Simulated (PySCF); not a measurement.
# One shape, several levels: doublet [TiHBrOF2]+

Aim: a comparison of 6 runs (UHF/3-21G, UB2PLYP/def2-SVP, UB3LYP/6-31G*, UB3LYP/def2-SVP, UBHLYP/def2-SVP, USCS-MP2/def2-SVP) of doublet [TiHBrOF2]+. Input form: a Python script.

The calculation is run with PySCF 2.14.0.

1 further run of the same task is left out (set aside as unsound or not needed).

### Step 1. The structure to begin with

[TiHBrOF2]+ has 6 atoms, charge +1, and is taken as a doublet. SMILES of the parent species: `[OH][Ti]([F])([F])[Br]`. Geometry: relaxed at PBE0-D4/def2-TZVP. This is one conformer, not always the lowest. That shape belongs to the parent species and isn't relaxed for this state.

Bond lengths: O1–Ti2 1.757 Å, Ti2–F3 1.744 Å, Ti2–F4 1.744 Å, Ti2–Br5 2.349 Å, O1–H6 0.958 Å. Angles: O1–Ti2–F3 109.4°, O1–Ti2–F4 108.9°, O1–Ti2–Br5 109.4°, F3–Ti2–F4 110.3°, F3–Ti2–Br5 108.4°, F4–Ti2–Br5 110.4°, Ti2–O1–H6 140.6°.

### Step 2. A single-point energy at UHF/3-21G (run 1)

geometry.xyz

```xyz
6

O     -0.274900    -0.033200     1.341100
Ti     0.197500    -0.170800    -0.345400
F     -1.109400    -0.878800    -1.258500
F      1.622700    -1.170700    -0.453700
Br     0.631200     1.969100    -1.211100
H     -1.024900     0.220300     1.881400
```

calc.py

```python
from pyscf import gto, scf

mol = gto.M(
    atom='geometry.xyz',
    spin=1,
    basis='3-21g',
    max_memory=1860,
    verbose=3,
    charge=1,
)

myscf = scf.UHF(mol)
myscf.conv_tol = 1e-10
myscf.kernel()
if not myscf.converged:
    myscf = myscf.newton().run(myscf.mo_coeff, myscf.mo_occ)

energy = myscf.e_tot
print('E = %.10f Eh' % energy)
```

Launch:

```
$ OMP_NUM_THREADS=1 python calc.py
```

The program printed:

```text
converged SCF energy = -3677.02233387863  <S^2> = 0.75356596  2S+1 = 2.0035628
E = -3677.0223338786 Eh
```

It took 3.3 s on 1 thread of Arm Neoverse V1, shared host; peak memory 0.14 GiB.

### Step 3. A single-point energy at UB2PLYP/def2-SVP (run 2)

job.py

```python
from pyscf import gto, dft, mp

mol = gto.M(
    atom='''
O     -0.519486    -0.062739     2.534312
Ti     0.373221    -0.322765    -0.652711
F     -2.096462    -1.660691    -2.378220
F      3.066459    -2.212302    -0.857369
Br     1.192795     3.721060    -2.288647
H     -1.936780     0.416307     3.555331
''',
    spin=1,
    max_memory=1860,
    charge=1,
    unit='bohr',
    basis='def2-svp',
    verbose=4,
)

mf = dft.UKS(mol)
mf.xc = '0.53*HF + 0.47*B88, 0.73*LYP'
mf.grids.level = 5
mf.conv_tol = 1e-10
mf.kernel()
if not mf.converged:
    mf = mf.newton().run(mf.mo_coeff, mf.mo_occ)

pt = mp.MP2(mf, frozen=17).run()
energy = mf.e_tot + 0.27 * pt.e_corr
print('PT2 part  %.8f' % (0.27 * pt.e_corr))
print('Final energy', energy)
```

Launch:

```
$ OMP_NUM_THREADS=1 python job.py
```

The program printed:

```text
PySCF version 2.14.0

[... 57 lines left out ...]
WARN: HOMO -0.387605261282781 >= LUMO -0.387605261282782
[... 118 lines left out ...]
converged SCF energy = -3697.17606287652  <S^2> = 0.75963003  2S+1 = 2.009607
[... 1 line left out ...]
******** <class 'pyscf.mp.ump2.UMP2'> ********
nocc = (np.int64(25), np.int64(24)), nmo = (93, 93)
frozen orbitals 17
E(UMP2) = -3698.5792750075  E_corr = -1.40321213098815
E(SCS-UMP2) = -3698.48854216834  E_corr = -1.31247929182501
E_corr(same-spin) = -0.42850992157012
E_corr(oppo-spin) = -0.974702209418029
PT2 part  -0.37886728
Final energy -3697.5549301518818
```

Wall time 2.2 min (1 thread of Arm Neoverse V1, shared host); peak memory 0.64 GiB.

### Step 4. The energy at UB3LYP/6-31G(d) (spherical functions) (run 3)

start.xyz

```xyz
6

O     -0.274900    -0.033200     1.341100
Ti     0.197500    -0.170800    -0.345400
F     -1.109400    -0.878800    -1.258500
F      1.622700    -1.170700    -0.453700
Br     0.631200     1.969100    -1.211100
H     -1.024900     0.220300     1.881400
```

run.py

```python
from pyscf import gto, dft

mol = gto.M(
    atom='start.xyz',
    verbose=3,
    charge=1,
    basis='6-31g*',
    spin=1,
    max_memory=1860,
)

mf = dft.UKS(mol)
mf.xc = 'b3lyp'
mf.grids.level = 5
mf.conv_tol = 1e-10
mf.kernel()
if not mf.converged:
    mf = mf.newton().run(mf.mo_coeff, mf.mo_occ)

energy = mf.e_tot
print('Final energy', energy)
```

Launch:

```
$ OMP_NUM_THREADS=1 python run.py
```

The program printed:

```text
WARN: HOMO -0.362308331242351 >= LUMO -0.362308331242354

converged SCF energy = -3698.65676722469  <S^2> = 0.76095567  2S+1 = 2.0109258
Final energy -3698.656767224685
```

Wall time 1.9 min (1 thread of Arm Neoverse V1, shared host); peak memory 0.63 GiB.

Runs 4 to 5 aren't shown in full; the table further down has their settings and results.

### Step 5. The energy at USCS-MP2/def2-SVP (run 6)

calc.py

```python
from pyscf import gto, scf, mp

mol = gto.M(
    atom='''
O       -0.274900      -0.033200       1.341100
Ti       0.197500      -0.170800      -0.345400
F       -1.109400      -0.878800      -1.258500
F        1.622700      -1.170700      -0.453700
Br       0.631200       1.969100      -1.211100
H       -1.024900       0.220300       1.881400
''',
    charge=1,
    spin=1,
    basis='def2-svp',
    max_memory=1860,
    verbose=3,
)

myscf = scf.UHF(mol)
myscf.conv_tol = 1e-10
myscf.kernel()
if not myscf.converged:
    myscf = myscf.newton().run(myscf.mo_coeff, myscf.mo_occ)

pt = mp.MP2(myscf, frozen=17).run()
e_final = myscf.e_tot + 1.2 * pt.e_corr_os + pt.e_corr_ss / 3
print('E(%s) = %.9f' % ('SCS-MP2', e_final))
```

Launch:

```
$ OMP_NUM_THREADS=1 python calc.py
```

The program printed:

```text
converged SCF energy = -3694.34144139017  <S^2> = 0.7584923  2S+1 = 2.0084743
E(UMP2) = -3695.44271151532  E_corr = -1.10127012514921
E(SCS-UMP2) = -3695.37593162561  E_corr = -1.03449023544019
E(SCS-MP2) = -3695.375931626
```

Run time: 14 s. Hardware: 1 thread of Arm Neoverse V1, shared host; peak memory 0.39 GiB.

### Step 6. Overview of the runs

```csv
run,level,frozen core orbitals,integration grid,energy (Eh),HOMO energy (eV),LUMO energy (eV),⟨S²⟩,wall time
1,UHF/3-21G,–,–,-3677.022334,-19.46,-9.46,0.754,3.3 s
2,UB2PLYP/def2-SVP,17,5,-3697.554930,-17.46,-12.25,0.760,2.2 min
3,UB3LYP/6-31G* (spherical functions),–,5,-3698.656767,-15.55,-13.65,0.761,1.9 min
4,UB3LYP/def2-SVP,–,5,-3698.400412,-15.68,-13.78,0.761,90 s
5,UBHLYP/def2-SVP,–,5,-3698.173284,-17.52,-12.68,0.760,2.1 min
6,USCS-MP2/def2-SVP,17,–,-3695.375932,-19.88,-9.52,0.758,14 s
```

### Step 7. Results

| quantity | value |
| --- | --- |
| run 6: total energy | -3695.37593 Eh |
| run 6: HOMO energy (Hartree–Fock orbitals) (highest over α and β) | -19.88 eV |
| run 6: LUMO energy (Hartree–Fock orbitals) (lowest over α and β) | -9.52 eV |
| run 6: correlation energy (17 core orbitals frozen) | -1034.5 mEh |
| run 6: ⟨S²⟩ of the reference determinant | 0.758 |

In words: Totals of different functionals can't be ranked against each other. All runs together took 7.9 min, the longest 2.2 min.
